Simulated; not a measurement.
# MgO (Fm-3m): how far a G0W0 gap depends on its settings, part 2 of 2

Plane waves. Earlier steps stand in the parts before.

**4. From PBE, 30 empty bands, 10 eV**

Contents of input.yaml:

```yaml
crystal:
  lattice:
    - [0.0, 2.1021674168, 2.1021674168]
    - [2.1021674168, 0.0, 2.1021674168]
    - [2.1021674168, 2.1021674168, 0.0]
  atoms:
    - { symbol: Mg, position: [0.0, 0.0, 0.0] }
    - { symbol: O, position: [0.5, 0.5, 0.5] }
kpoints:
  mp_grid: { grid: [4, 4, 4] }
hamiltonian:
  xc: pbe
scf:
  occupations: { method: fixed }
gw:
  n_empty_bands: 30
  ecut_chi: 10
  qp_bands: [v1, c1]
  qp_kpoints: band_edges
  screening: { model: contour_deformation }
```

Launch:

```console
dft run input.yaml --threads 4 --pin off --max-ram 3686MiB --backend cpu --events-out ev --progress --plain --runs-dir out
```

What it wrote:

```text
Warning: RAYON_NUM_THREADS=4 ignored (pool sized by the plan → 4); use --threads N
Engine: dft, aarch64-unknown-linux-gnu
Pseudopotentials: kind: paw
Pseudopotential: Mg, paw, valence charge 10, recommended cutoff 420 eV (normal), Mg.paw
Pseudopotential: O, paw, valence charge 6, recommended cutoff 420 eV (normal), O.paw
Functional definition: PBE
  parameter kappa = 0.804
  parameter beta = 0.06672455060314922
  exchange = pbe_x(kappa = kappa, mu = beta*pi^2/3)
  correlation = pbe_c(beta = beta)
Crystal: 2 atoms, lattice volume = 18.579 Å³
Basis set: ecut = 420 eV, 339 PW (Γ)
Bands: 12, of which v1, the nominal top of the filled ones, is band 8 counted from 1 (7 counted from 0)
Symmetry: 48 space group operations
Space group: Fm-3m (ITA 225), of the structure as read, at distance tolerance 2.6e-5 Å
k-points: 8 of 64
Non-local potential: Mg, projectors of the file, l = 0: 3, l = 1: 2, l = 2: 1
Non-local potential: O, projectors of the file, l = 0: 2, l = 1: 2, l = 2: 1
PAW form: soft (Blöchl's): semilocal exchange-correlation on the pseudo side does not see the compensation charge
PAW one-centre angular grid: Mg, 110 points (default); XC on 64 Gauss nodes
PAW one-centre angular grid: O, 110 points (default); XC on 64 Gauss nodes
Initial density: superposition of atomic densities (neutral atoms: chi_scale 0, normalization atom), corrected by the library's trained network
Initial wavefunctions: pseudopotential atomic-orbital guess
Functional: x = pbe(κ = 0.804, μ = 0.2195149727645171), c = pbe(β = 0.06672455060314922)
SCF iter   1: F=—  HF=-2494.115125 eV  |F-HF|=—  |Δ(HF+E_count)|=         —  Δρ=1.03e-3  dr2=1.37e-4  ethr=1.77e-3  ⟨swp⟩=4.5  Hψ=506  notcnv=0  defer=11
preconditioner: auto → none  [insulator: Δε(μ)=4.795 eV  Ē_g=18.635 eV  n_scr=8 (ndim 8)  ℏωp=24.4 eV  f_vac=0.000  ε∞_Penn≈2.7]
SCF iter   2: F=—  HF=-2494.115174 eV  |F-HF|=—  |Δ(HF+E_count)|=   4.86e-5  Δρ=7.59e-4  dr2=5.90e-5  ethr=8.54e-7  ⟨swp⟩=2.5  Hψ=238  notcnv=0  defer=14
SCF iter   3: F=—  HF=-2494.115171 eV  |F-HF|=—  |Δ(HF+E_count)|=   2.72e-6  Δρ=2.75e-4  dr2=3.26e-6  ethr=3.69e-7  ⟨swp⟩=2.0  Hψ=116  notcnv=0  defer=11
SCF iter   4: F=—  HF=-2494.115197 eV  |F-HF|=—  |Δ(HF+E_count)|=   2.61e-5  Δρ=7.34e-5  dr2=2.93e-7  ethr=2.04e-8  ⟨swp⟩=2.0  Hψ=160  notcnv=0  defer=14
SCF iter   5: F=—  HF=-2494.115197 eV  |F-HF|=—  |Δ(HF+E_count)|=   2.14e-7  Δρ=4.61e-5  dr2=2.03e-7  ethr=1.83e-9  ⟨swp⟩=2.0  Hψ=128  notcnv=0  defer=14
SCF iter   6: F=-2494.115197 eV  HF=-2494.115197 eV  |F-HF|=2.22e-9  |Δ(HF+E_count)|=   1.07e-7  Δρ=4.87e-6  dr2=2.32e-9  ethr=6.25e-10  ⟨swp⟩=3.2  Hψ=413  notcnv=0
SCF 1 converged in 6 iterations: F = -2494.115197 eV  dr2 = 2.32e-9
NSCF: frozen V_eff on 8 k-points
G₀W₀ screening: q 1/8
G₀W₀ screening: q 2/8 (q-point 5)
G₀W₀ screening: q 3/8 (q-point 6)
G₀W₀ screening: q 4/8 (q-point 2)
G₀W₀ screening: q 5/8 (q-point 4)
G₀W₀ screening: q 6/8 (q-point 8)
G₀W₀ screening: q 7/8 (q-point 3)
G₀W₀ screening: q 8/8 (q-point 7)
G₀W₀ self-energy: k 1/4
G₀W₀ self-energy: k 2/4
G₀W₀ self-energy: k 3/4
G₀W₀ self-energy: k 4/4
NSCF: frozen V_eff on 1 k-points
SCF converged after 6 iterations
Free energy (F): -2494.115197 eV
Harris-Foulkes:  -2494.115197 eV  (|F-HF|=2.22e-9)
Internal energy: -2494.115197 eV  (E = F + TS)
E sigma→0 (E₀):  -2494.115197 eV
Fermi energy:    8.218478 eV
--- Per-component energies (eV) ---
  E_band       = -291.309412
  E_kinetic    = 256.064815
  E_local      = -1599.042709  (includes V_loc(G=0)·N_el)
  E_nonlocal   = 142.834698
  E_hartree    = 553.201284
  E_xc         = -105.340573
  E_vxc        = -135.000098  (∫ρ·V_xc dr)
  E_paw        = -450.098811  (= ΣΔE_a)
  E_vpaw       = -62.569740  (= ΣTr[D̂ρ^β])
  E_aug_tail   = 0.002523  (compensation charges beyond the density's cutoff)
  E_ewald      = -1291.736425
  E_smearing   = -0.000000  (= −TS)
  E_closure    = -0.000000  (closes the sum)
  Σ components = -2494.115197   (vs F -2494.115197, Δ=0.00e0)
--- Band table (eV; the first three rows and the last of 8) ---
  k-point 0: bands = ["-64.0791", "-30.7993", "-30.7993", "-30.7993", "-9.0637", "8.2185", "8.2185", "8.2185", "13.0078", "24.0594", "24.0594", "24.0594"]
  k-point 1: bands = ["-64.0746", "-30.8438", "-30.8037", "-30.8037", "-8.4517", "5.5528", "7.8757", "7.8757", "15.3665", "20.8333", "24.9284", "24.9284"]
  k-point 2: bands = ["-64.0702", "-30.8876", "-30.8082", "-30.8082", "-7.7285", "3.5832", "7.5614", "7.5614", "16.1619", "20.8906", "24.6086", "24.6086"]
  k-point 7: bands = ["-64.0672", "-30.8513", "-30.8513", "-30.8308", "-7.4431", "5.2652", "5.2652", "6.4410", "19.9116", "19.9116", "20.4573", "23.8211"]
--- G₀W₀: contour deformation, 6 samples at zero and on the imaginary axis and 2 off it, 64 q-points, 30 empty bands' worth ---
  eigenvalues of the whole cell's RPA ε∞ on this k-mesh (on a slab, of 1 + 4πα/V) = 3.4427, 3.4427, 3.4427; static W/v taken at q = 0 is 0.290473
  bands read: the sum over 38 bands ends inside a degenerate multiplet in 2 slots, whose members it reads at an even weight; the widest, k=0: bands 37 to 39 (counted from 1) at 2/3 each
  gw.qp_kpoints: band_edges: 4 of 8 stored k-points solved, in 1 pass; an edge of the gap read off the rows below is read off those points alone
    valence top: of the k-points left out ik 5 came nearest to being solved in a further pass, in band 8 (counted from 1, as in the quasiparticle table): it holds the edge there only if its correction is more favourable than any solved in that band by at least 0.657 eV; those differ by 0.176 eV
    conduction bottom: of the k-points left out ik 3 came nearest to being solved in a further pass, in band 9 (counted from 1, as in the quasiparticle table): it holds the edge there only if its correction is more favourable than any solved in that band by at least 3.215 eV; those differ by 0.245 eV
    ik  band        ε_KS         Σx   Σc(E_QP)       V_xc       Z   E_QP_lin       E_QP  E_QP is
     0     8      8.2185   -26.5564     3.5140   -20.9353  0.8633     6.0704     6.1115  root
     0     9     13.0078    -9.9120    -3.2071   -14.8426  0.8730    14.7534    14.7313  root
     1     8      7.8757   -26.1882     3.5763   -20.4559  0.8617     5.6755     5.7197  root
     1     9     15.3665   -10.1105    -3.4149   -15.3650  0.8679    17.2344    17.2060  root
     2     8      7.5614   -25.9007     3.6434   -20.0539  0.8599     5.3105     5.3581  root
     2     9     16.1619    -6.9731    -3.4637   -12.1986  0.8701    17.9490    17.9237  root
     6     8      6.8707   -25.5634     3.7724   -19.5080  0.8565     4.5338     4.5877  root
     6     9     17.3612    -3.8462    -3.4572    -8.8979  0.8726    18.9757    18.9557  root
```

Run time: 0.96 s. Hardware: 4 threads of Arm Neoverse N1, shared host; peak memory 0.24 GiB.

The run ends with 8.62 eV on its mesh, which is not to be quoted. The screening cutoff is far too low to describe local fields.

**5. From PBE, 60 empty bands, 80 eV, plasmon_pole_fit_frequency 5**

Changes to input.yaml since step 4:

```diff
@@ -15,6 +15,7 @@
 gw:
-  n_empty_bands: 30
-  ecut_chi: 10
+  n_empty_bands: 60
+  ecut_chi: 80
   qp_bands: [v1, c1]
   qp_kpoints: band_edges
-  screening: { model: contour_deformation }
+  screening: { model: godby_needs }
+  plasmon_pole_fit_frequency: 5
```

Launch:

```console
dft run input.yaml --threads 4 --pin off --max-ram 3686MiB --backend cpu --events-out ev --progress --plain --runs-dir out
```

What it wrote:

```text
Warning: RAYON_NUM_THREADS=4 ignored (pool sized by the plan → 4); use --threads N
[... 9 set-up lines as earlier in the session ...]
Crystal: 2 atoms, lattice volume = 18.579 Å³
Basis set: ecut = 420 eV, 339 PW (Γ)
Bands: 12, of which v1, the nominal top of the filled ones, is band 8 counted from 1 (7 counted from 0)
[... 2 set-up lines as earlier in the session ...]
k-points: 8 of 64
[... 8 set-up lines as earlier in the session ...]
SCF iter   1: F=—  HF=-2494.115125 eV  |F-HF|=—  |Δ(HF+E_count)|=         —  Δρ=1.03e-3  dr2=1.37e-4  ethr=1.77e-3  ⟨swp⟩=4.5  Hψ=506  notcnv=0  defer=11
preconditioner: auto → none  [insulator: Δε(μ)=4.795 eV  Ē_g=18.635 eV  n_scr=8 (ndim 8)  ℏωp=24.4 eV  f_vac=0.000  ε∞_Penn≈2.7]
SCF iter   2: F=—  HF=-2494.115174 eV  |F-HF|=—  |Δ(HF+E_count)|=   4.86e-5  Δρ=7.59e-4  dr2=5.90e-5  ethr=8.54e-7  ⟨swp⟩=2.5  Hψ=238  notcnv=0  defer=14
SCF iter   3: F=—  HF=-2494.115171 eV  |F-HF|=—  |Δ(HF+E_count)|=   2.72e-6  Δρ=2.75e-4  dr2=3.26e-6  ethr=3.69e-7  ⟨swp⟩=2.0  Hψ=116  notcnv=0  defer=11
SCF iter   4: F=—  HF=-2494.115197 eV  |F-HF|=—  |Δ(HF+E_count)|=   2.61e-5  Δρ=7.34e-5  dr2=2.93e-7  ethr=2.04e-8  ⟨swp⟩=2.0  Hψ=160  notcnv=0  defer=14
SCF iter   5: F=—  HF=-2494.115197 eV  |F-HF|=—  |Δ(HF+E_count)|=   2.14e-7  Δρ=4.61e-5  dr2=2.03e-7  ethr=1.83e-9  ⟨swp⟩=2.0  Hψ=128  notcnv=0  defer=14
SCF iter   6: F=-2494.115197 eV  HF=-2494.115197 eV  |F-HF|=2.22e-9  |Δ(HF+E_count)|=   1.07e-7  Δρ=4.87e-6  dr2=2.32e-9  ethr=6.25e-10  ⟨swp⟩=3.2  Hψ=413  notcnv=0
SCF 1 converged in 6 iterations: F = -2494.115197 eV  dr2 = 2.32e-9
NSCF: frozen V_eff on 8 k-points
G₀W₀ screening: q 1/8
G₀W₀ screening: q 2/8 (q-point 5)
G₀W₀ screening: q 3/8 (q-point 6)
G₀W₀ screening: q 4/8 (q-point 2)
G₀W₀ screening: q 5/8 (q-point 4)
G₀W₀ screening: q 6/8 (q-point 8)
G₀W₀ screening: q 7/8 (q-point 3)
G₀W₀ screening: q 8/8 (q-point 7)
G₀W₀ self-energy: k 1/4
G₀W₀ self-energy: k 2/4
G₀W₀ self-energy: k 3/4
G₀W₀ self-energy: k 4/4
NSCF: frozen V_eff on 1 k-points
SCF converged after 6 iterations
Free energy (F): -2494.115197 eV
Harris-Foulkes:  -2494.115197 eV  (|F-HF|=2.22e-9)
Internal energy: -2494.115197 eV  (E = F + TS)
E sigma→0 (E₀):  -2494.115197 eV
Fermi energy:    8.218478 eV
--- Per-component energies (eV) ---
  E_band       = -291.309412
  E_kinetic    = 256.064815
  E_local      = -1599.042709  (includes V_loc(G=0)·N_el)
  E_nonlocal   = 142.834698
  E_hartree    = 553.201284
  E_xc         = -105.340573
  E_vxc        = -135.000098  (∫ρ·V_xc dr)
  E_paw        = -450.098811  (= ΣΔE_a)
  E_vpaw       = -62.569740  (= ΣTr[D̂ρ^β])
  E_aug_tail   = 0.002523  (compensation charges beyond the density's cutoff)
  E_ewald      = -1291.736425
  E_smearing   = -0.000000  (= −TS)
  E_closure    = -0.000000  (closes the sum)
  Σ components = -2494.115197   (vs F -2494.115197, Δ=0.00e0)
--- Band table (eV; the first three rows and the last of 8) ---
  k-point 0: bands = ["-64.0791", "-30.7993", "-30.7993", "-30.7993", "-9.0637", "8.2185", "8.2185", "8.2185", "13.0078", "24.0594", "24.0594", "24.0594"]
  k-point 1: bands = ["-64.0746", "-30.8438", "-30.8037", "-30.8037", "-8.4517", "5.5528", "7.8757", "7.8757", "15.3665", "20.8333", "24.9284", "24.9284"]
  k-point 2: bands = ["-64.0702", "-30.8876", "-30.8082", "-30.8082", "-7.7285", "3.5832", "7.5614", "7.5614", "16.1619", "20.8906", "24.6086", "24.6086"]
  k-point 7: bands = ["-64.0672", "-30.8513", "-30.8513", "-30.8308", "-7.4431", "5.2652", "5.2652", "6.4410", "19.9116", "19.9116", "20.4573", "23.8211"]
--- G₀W₀: ω_p = 5.0000 eV, 64 q-points, 60 empty bands' worth ---
  eigenvalues of the whole cell's RPA ε∞ on this k-mesh (on a slab, of 1 + 4πα/V) = 3.2867, 3.2867, 3.2867; static W/v taken at q = 0 is 0.304259
  GN-PPA: 16096/57687 pairs with Re ω̃² < 0 across q-mesh
  gw.qp_kpoints: band_edges: 4 of 8 stored k-points solved, in 1 pass; an edge of the gap read off the rows below is read off those points alone
    valence top: of the k-points left out ik 5 came nearest to being solved in a further pass, in band 8 (counted from 1, as in the quasiparticle table): it holds the edge there only if its correction is more favourable than any solved in that band by at least 0.657 eV; those differ by 0.258 eV
    conduction bottom: of the k-points left out ik 3 came nearest to being solved in a further pass, in band 9 (counted from 1, as in the quasiparticle table): it holds the edge there only if its correction is more favourable than any solved in that band by at least 3.120 eV; those differ by 0.417 eV
    ik  band        ε_KS         Σx   Σc(E_QP)       V_xc       Z   E_QP_lin       E_QP  E_QP is
     0     8      8.2185   -26.5564     4.6087   -20.9353  0.7776     7.1972     7.2061  root
     0     9     13.0078    -9.9120    -3.8329   -14.8426  0.8287    14.1128    14.1054  root
     1     8      7.8757   -26.1882     4.6548   -20.4559  0.7766     6.7878     6.7982  root
     1     9     15.3665   -10.1105    -3.9641   -15.3650  0.8201    16.6681    16.6568  root
     2     8      7.5614   -25.9007     4.7117   -20.0539  0.7753     6.4146     6.4264  root
     2     9     16.1619    -6.9731    -4.1883   -12.1986  0.8303    17.2065    17.1991  root
     6     8      6.8707   -25.5634     4.7854   -19.5080  0.7737     5.5853     5.6007  root
     6     9     17.3612    -3.8462    -4.1784    -8.8979  0.8370    18.2397    18.2345  root
```

It took 1.3 s on 4 threads of Arm Neoverse N1, shared host; peak memory 0.26 GiB.

With 60 empty bands and 80 eV for the screening, the 4×4×4 mesh shows 4.79 eV for PBE and 6.90 eV for the quasiparticles (+2.11 eV). The renormalisation factors Z of the two edge bands lie between 0.77 and 0.84.

**6. All runs side by side**

This closing draws on all 2 parts.

| start | potentials | frequencies | empty bands | cutoff (eV) | mesh | Kohn-Sham gap (eV) | G0W0 gap (eV) |
| --- | --- | --- | --- | --- | --- | --- | --- |
| PBE | PAW | full | 15 | 60 | 4×4×4 | 4.79 | 6.95 |
| PBE | PAW | pole at 5 eV | 60 | 80 | 4×4×4 | 4.79 | 6.90 |

Gaps are those on each run's own mesh. Runs that failed or were set aside have no row.

Over the runs in the table the G0W0 gap on the mesh spans 6.90 to 6.95 eV, and the shift from the starting levels +2.11 to +2.16 eV; where more than one setting differs between two runs, no single one explains their difference. No extrapolation in bands, cutoff or mesh was made for G0W0.
